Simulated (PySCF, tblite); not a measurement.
# C₆H₉Ga: geometry, infrared bands and NMR shifts

What infrared bands and NMR shifts should C₆H₉Ga (`[GaH2][CH2]C1C=CC=C1`) show?

Computed with tblite 0.8.0 and PySCF 2.14.0, with density-fitted response routines of our own, on a single molecule in the gas phase. Atoms count from 0, in the outputs and in this text.

## (1) Starting geometry

16 atoms, charge 0, multiplicity 1; geometry from: force field or distance geometry start.

Bonds of the start (Å): Ga0–C1 1.86, C1–C2 1.49, C2–C3 1.48, C3–C4 1.31, C4–C5 1.45, C5–C6 1.33, C6–C2 1.49, Ga0–H7 1.38, Ga0–H8 1.67, C1–H9 1.14, C1–H10 1.12, C2–H11 1.13, C3–H12 1.08, C4–H13 1.10, C5–H14 1.10, C6–H15 1.10.

## (2) Optimising the geometry with GFN2-xTB

Job settings and geometry (Å):

```
{"job": {"kind": "relax", "xc": "GFN2-xTB", "basis": "xTB"}, "charge": 0, "multiplicity": 1}
Ga     2.402400    -0.027300    -0.184900
C      0.915000    -0.910600     0.498900
C     -0.551400    -0.641700     0.404000
C     -1.087200    -0.634100    -0.973400
C     -1.574100     0.563100    -1.185700
C     -1.414700     1.429200    -0.032500
C     -0.809000     0.729700     0.919200
H      3.044700    -0.133000    -1.402800
H      3.312500     0.961700     0.810600
H      1.139300    -0.870100     1.617500
H      1.062600    -1.984200     0.225600
H     -1.095200    -1.421300     1.012200
H     -1.066800    -1.494700    -1.621800
H     -2.041700     0.925100    -2.112400
H     -1.716100     2.482600     0.079900
H     -0.527900     1.034400     1.934400
```

Command:

```console
> OMP_NUM_THREADS=1 python probes_run.py task.json out
```

The driver reads the jobs from task.json and runs them one after another.

**Question.** This job is followed by: GFN2-xTB harmonic vibrations, gas phase; GIAO PBE0/pcSseg-1 NMR shielding, non-relativistic, gas phase. Predict these results of the whole session: strongest single infrared mode (GFN2-xTB); zero-point energy (GFN2-xTB); ¹³C shifts against TMS (PBE0/pcSseg-1, means over atoms taken as alike); ¹H shifts against TMS (PBE0/pcSseg-1, means over atoms taken as alike); shieldings of Ga (PBE0/pcSseg-1).

**Answer**, as computed:

| quantity | value |
| --- | --- |
| strongest single infrared mode (GFN2-xTB) | 1648 cm⁻¹, 583 km/mol |
| zero-point energy (GFN2-xTB) | 74.1 kcal/mol |
| ¹³C shifts against TMS (PBE0/pcSseg-1, means over atoms taken as alike) | 158.5, 134.8, 56.6, 2.8 ppm |
| ¹H shifts against TMS (PBE0/pcSseg-1, means over atoms taken as alike) | 7.13, 6.78, 5.44, 4.07, 1.40 ppm |
| shieldings of Ga (PBE0/pcSseg-1) | Ga0 1299.1 ppm |

**Reading.** Over 110 steps the energy fell by 1.167 eV; of the close pairs, Ga0–H7 changed most, 1.381 to 1.565 Å. No mode is imaginary among the 42: a minimum at this level. The strongest single mode, at 1648 cm⁻¹, moves mainly H7. GFN2-xTB is a fitted tight-binding method: band positions and strengths are rough. Its intensities can rank the bands wrongly. Spin-orbit coupling is left out, which matters for shieldings and couplings at and beside the heavy atoms.

Wall-clock times with 16 atoms in the input: PBE0/pcSseg-1 NMR shielding in PySCF, 47 s, on one thread of Arm Neoverse V1. Each time covers all that its run computed. The hosts were shared with other jobs.
